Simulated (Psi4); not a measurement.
# BF3 (SMILES FB(F)F): BLYP/aug-cc-pVDZ

Aim: the energy change on altering one bond length of BF3 at BLYP/aug-cc-pVDZ, from 2 runs. 

The calculation is run with Psi4 1.11.

2 further runs of the same task are left out: 2 set aside as unsound or not needed.

## 1. The system as given

BF3 has 4 atoms, charge 0, and is taken as a singlet. SMILES: `FB(F)F`. Geometry: relaxed at GFN2-xTB.

Bond lengths: B1–F2 1.301 Å, B1–F3 1.301 Å, B1–F4 1.301 Å. Angles: F2–B1–F3 120.0°, F2–B1–F4 120.0°, F3–B1–F4 120.0°.

## 2. Energy and gradient at BLYP/aug-cc-pVDZ

Input file input.json:

```json
{
 "schema_name": "qcschema_input",
 "schema_version": 1,
 "molecule": {
  "schema_name": "qcschema_molecule",
  "schema_version": 2,
  "symbols": ["B", "F", "F", "F"],
  "geometry": [0.00020787, 7.559e-05, -0.00039684, 2.45719198, -0.05225093, 0.02543571, -1.18342209, 2.15383425, -0.03261667, -1.27397776, -2.10164001, 0.0075778],
  "molecular_charge": 0,
  "molecular_multiplicity": 1,
  "fix_symmetry": "c1"
 },
 "driver": "gradient",
 "model": {
  "method": "blyp",
  "basis": "aug-cc-pVDZ"
 },
 "keywords": {
  "puream": true,
  "e_convergence": 1e-09,
  "d_convergence": 1e-08,
  "scf_type": "pk",
  "dft_radial_points": 99,
  "dft_spherical_points": 590,
  "scf_properties": ["MULLIKEN_CHARGES", "MAYER_INDICES", "LOWDIN_CHARGES"]
 }
}
```

Started as:

```
$ psi4 --qcschema input.json -n 1 --memory 1600MB
```

stdout:

```text
[...]
  Running in c1 symmetry.
[...]
  Nuclear repulsion =  112.011174070746364
[...]
  Multiplicity = 1
[...]
  Nalpha       = 16
  Nbeta        = 16
[...]
    Number of basis functions: 92
[...]
   @RKS iter   1:  -324.41853483435057   -2.73293e-01   7.26737e-03 DIIS/ADIIS
[...]
   @RKS iter   9:  -324.55863189628934   -3.01270e-12   3.43909e-10 DIIS
[...]
    Orbital Energies [Eh]
    ---------------------
    Doubly Occupied:
       1A    -24.354770     2A    -24.354702     3A    -24.354673
       4A     -6.707629     5A     -1.179287     6A     -1.140753
       7A     -1.140691     8A     -0.548391     9A     -0.515703
      10A     -0.515673    11A     -0.478689    12A     -0.409809
      13A     -0.409799    14A     -0.402925    15A     -0.402884
      16A     -0.367350
[...]
  @RKS Final Energy:  -324.55863189628934
   => Energetics <=
    Nuclear Repulsion Energy =            112.0111740707463639
    One-Electron Energy =                -673.0765519287082270
    Two-Electron Energy =                 272.0118569992125686
    DFT Exchange-Correlation Energy =     -35.5051110375400540
    Empirical Dispersion Energy =           0.0000000000000000
    VV10 Nonlocal Energy =                  0.0000000000000000
    Total Energy =                       -324.5586318962893415
[...]
 Multipole Moments:
 ------------------------------------------------------------------------------------
     Multipole            Electronic (a.u.)      Nuclear  (a.u.)        Total (a.u.)
 ------------------------------------------------------------------------------------
 L = 1.  Multiply by 2.5417464519 to convert [e a0] to [Debye]
 Dipole X            :          0.0004321           -0.0000500            0.0003821
 Dipole Y            :          0.0001385           -0.0000171            0.0001214
 Dipole Z            :         -0.0005381            0.0000955           -0.0004426
 Magnitude           :                                                    0.0005972
[...]
  Mulliken Charges: (a.u.)
   Center  Symbol    Alpha    Beta     Spin     Total
       1     B     2.07379  2.07379  0.00000  0.85243
       2     F     4.64204  4.64204  0.00000 -0.28409
       3     F     4.64208  4.64208  0.00000 -0.28416
       4     F     4.64209  4.64209  0.00000 -0.28418
   Total alpha = 16.00000, Total beta = 16.00000, Total charge =  0.00000
  Lowdin Charges: (a.u.)
   Center  Symbol    Alpha    Beta     Spin     Total
       1     B     2.68365  2.68365  0.00000 -0.36730
       2     F     4.43875  4.43875  0.00000  0.12249
[...]
  -Total Gradient:
     Atom            X                  Y                   Z
    ------   -----------------  -----------------  -----------------
       1        0.000080898479     0.000019135238    -0.000070714258
       2       -0.040885026920     0.000864022347    -0.000397183527
       3        0.019640822588    -0.035858646237     0.000568276773
       4        0.021173161986     0.034975090808    -0.000100523409
[...]
```

The result, in JSON:

```text
{
 "driver": "gradient",
 "model": {
  "method": "blyp",
  "basis": "aug-cc-pVDZ"
 },
 "success": true,
 "return_result": [8.089847902801178e-05, 1.9135237902845656e-05, -7.071425791539156e-05, -0.04088502691992818, 0.0008640223474472098, -0.0003971835273618163, 0.01964082258814634, -0.035858646237314884, 0.0005682767731020298, 0.02117316198632968, 0.034975090808305354, -0.00010052340934429168],
 "properties": {
  "calcinfo_nbasis": 92,
  "calcinfo_nmo": 92,
  "calcinfo_nalpha": 16,
  "calcinfo_nbeta": 16,
  "calcinfo_natom": 4,
  "nuclear_repulsion_energy": 112.01117407074636,
  "return_energy": -324.55863189628934,
  "return_gradient": [8.089847902801178e-05, 1.9135237902845656e-05, -7.071425791539156e-05, -0.04088502691992818, 0.0008640223474472098, -0.0003971835273618163, 0.01964082258814634, -0.035858646237314884, 0.0005682767731020298, 0.02117316198632968, 0.034975090808305354, -0.00010052340934429168],
  "scf_one_electron_energy": -673.0765519287082,
  "scf_two_electron_energy": 272.01185699921257,
  "scf_xc_energy": -35.505111037540054,
  "scf_dipole_moment": [0.000382092242519283, 0.00012140533237747775, -0.00044258801291158223],
  "scf_total_energy": -324.55863189628934,
  "scf_total_gradient": [8.089847902801178e-05, 1.9135237902845656e-05, -7.071425791539156e-05, -0.04088502691992818, 0.0008640223474472098, -0.0003971835273618163, 0.01964082258814634, -0.035858646237314884, 0.0005682767731020298, 0.02117316198632968, 0.034975090808305354, -0.00010052340934429168],
  "scf_iterations": 9
 }
}
```

It took 11 s on 1 thread of AMD EPYC 9R45 (Zen 5), shared host; peak memory 0.93 GiB.

## 3. The distorted shape, same level

Input file bf3.xyz:

```xyz
4
BF3
B      0.094066    -0.170924     0.002348
F      1.394246    -0.198614     0.016018
F     -0.626240     1.139760    -0.017260
F     -0.580204    -1.283104     0.006568
```

Input file bf3.py:

```python
import psi4

psi4.set_memory(1600000000)
psi4.set_num_threads(1)
psi4.core.set_output_file('psi4.out', False)

with open('bf3.xyz') as f:
    atoms = ''.join(f.readlines()[2:])
mol = psi4.geometry('0 1\n' + atoms + 'symmetry c1\nno_reorient\nno_com')

psi4.set_options({
    'basis': 'aug-cc-pVDZ',
    'puream': True,
    'e_convergence': 1e-09,
    'd_convergence': 1e-08,
    'scf_type': 'pk',
    'dft_radial_points': 99,
    'dft_spherical_points': 590,
})

energy_value, wavefunction = psi4.gradient("blyp", molecule=mol, return_wfn=True)
psi4.oeprop(wavefunction, "MAYER_INDICES", "LOWDIN_CHARGES", "QUADRUPOLE", title="BLYP")
print('gradient / Eh bohr^-1')
print(energy_value.np.round(6))
print(f'energy = {wavefunction.energy():.10f} Eh')
```

Started as:

```
$ python bf3.py
```

psi4.out:

```text
[...]
  Running in c1 symmetry.
[...]
  Nuclear repulsion =  106.939110248323686
[...]
  Multiplicity = 1
[...]
  Nalpha       = 16
  Nbeta        = 16
[...]
    Number of basis functions: 92
[...]
   @RKS iter   1:  -324.41868716715766   -4.03659e-01   6.98979e-03 DIIS/ADIIS
[...]
   @RKS iter  11:  -324.54858887941276   -5.68434e-13   9.26105e-10 DIIS
[...]
    Orbital Energies [Eh]
    ---------------------
    Doubly Occupied:
       1A    -24.374281     2A    -24.374217     3A    -24.333049
       4A     -6.736670     5A     -1.185129     6A     -1.157125
       7A     -1.084067     8A     -0.557474     9A     -0.521634
      10A     -0.493830    11A     -0.477693    12A     -0.418533
      13A     -0.411063    14A     -0.405265    15A     -0.371894
      16A     -0.356668
[...]
  @RKS Final Energy:  -324.54858887941276
   => Energetics <=
    Nuclear Repulsion Energy =            106.9391102483236864
    One-Electron Energy =                -663.0269128087390982
    Two-Electron Energy =                 266.9487607613920659
    DFT Exchange-Correlation Energy =     -35.4095470803894017
    Empirical Dispersion Energy =           0.0000000000000000
    VV10 Nonlocal Energy =                  0.0000000000000000
    Total Energy =                       -324.5485888794127618
[...]
  -Total Gradient:
     Atom            X                  Y                   Z
    ------   -----------------  -----------------  -----------------
       1        0.042173358482    -0.076575162081     0.001081235705
       2       -0.027950163638    -0.007087387106    -0.000190954432
       3       -0.035158282068     0.063910792588    -0.000933861550
       4        0.020925491839     0.019769173794     0.000042878491
[...]
 Multipole Moments:
 ------------------------------------------------------------------------------------
     Multipole            Electronic (a.u.)      Nuclear  (a.u.)        Total (a.u.)
 ------------------------------------------------------------------------------------
 L = 1.  Multiply by 2.5417464519 to convert [e a0] to [Debye]
 Dipole X            :         -3.9180364            4.0828440            0.1648076
 Dipole Y            :          7.1316963           -7.4308604           -0.2991642
 Dipole Z            :         -0.1086899            0.1127675            0.0040776
 Magnitude           :                                                    0.3415807
 L = 2.  Multiply by 1.3450342976 to convert [e a0^2] to [Debye ang]
 Quadrupole XX       :       -102.4313000           86.0585850          -16.3727151
 Quadrupole XY       :          8.5438553           -8.2004244            0.3434308
[...]
```

Standard output:

```text
gradient / Eh bohr^-1
[[ 4.2173e-02 -7.6575e-02  1.0810e-03]
 [-2.7950e-02 -7.0870e-03 -1.9100e-04]
 [-3.5158e-02  6.3911e-02 -9.3400e-04]
 [ 2.0925e-02  1.9769e-02  4.3000e-05]]
energy = -324.5485888794 Eh
```

It took 10 s on 1 thread of AMD EPYC 9R45 (Zen 5), shared host; peak memory 0.93 GiB.

## 4. Results

Level: BLYP/aug-cc-pVDZ.

| quantity | value |
| --- | --- |
| first shape: total energy | -324.55863 Eh |
| first shape: dipole moment | 0.00 D |
| first shape: HOMO energy | -10.00 eV |
| first shape: LUMO energy | -0.86 eV |
| first shape: HOMO–LUMO gap | 9.14 eV |
| first shape: largest force on an atom | 2.103 eV/Å |
| distorted shape: total energy | -324.54859 Eh |
| distorted shape: dipole moment | 0.87 D |
| distorted shape: HOMO energy | -9.71 eV |
| distorted shape: LUMO energy | -1.18 eV |
| distorted shape: HOMO–LUMO gap | 8.53 eV |
| distorted shape: largest force on an atom | 4.496 eV/Å |
| energy change with the B1–F3 bond stretched from 1.301 to 1.496 Å | 0.273 eV |

In words: With the B1–F3 bond stretched from 1.301 to 1.496 Å the energy rises by 0.27 eV (26.4 kJ/mol). The first shape isn't relaxed at this level, so the change isn't measured from a minimum. The largest force (first shape) is 2.10 eV/Å: the shape isn't a stationary point for this species at this level.
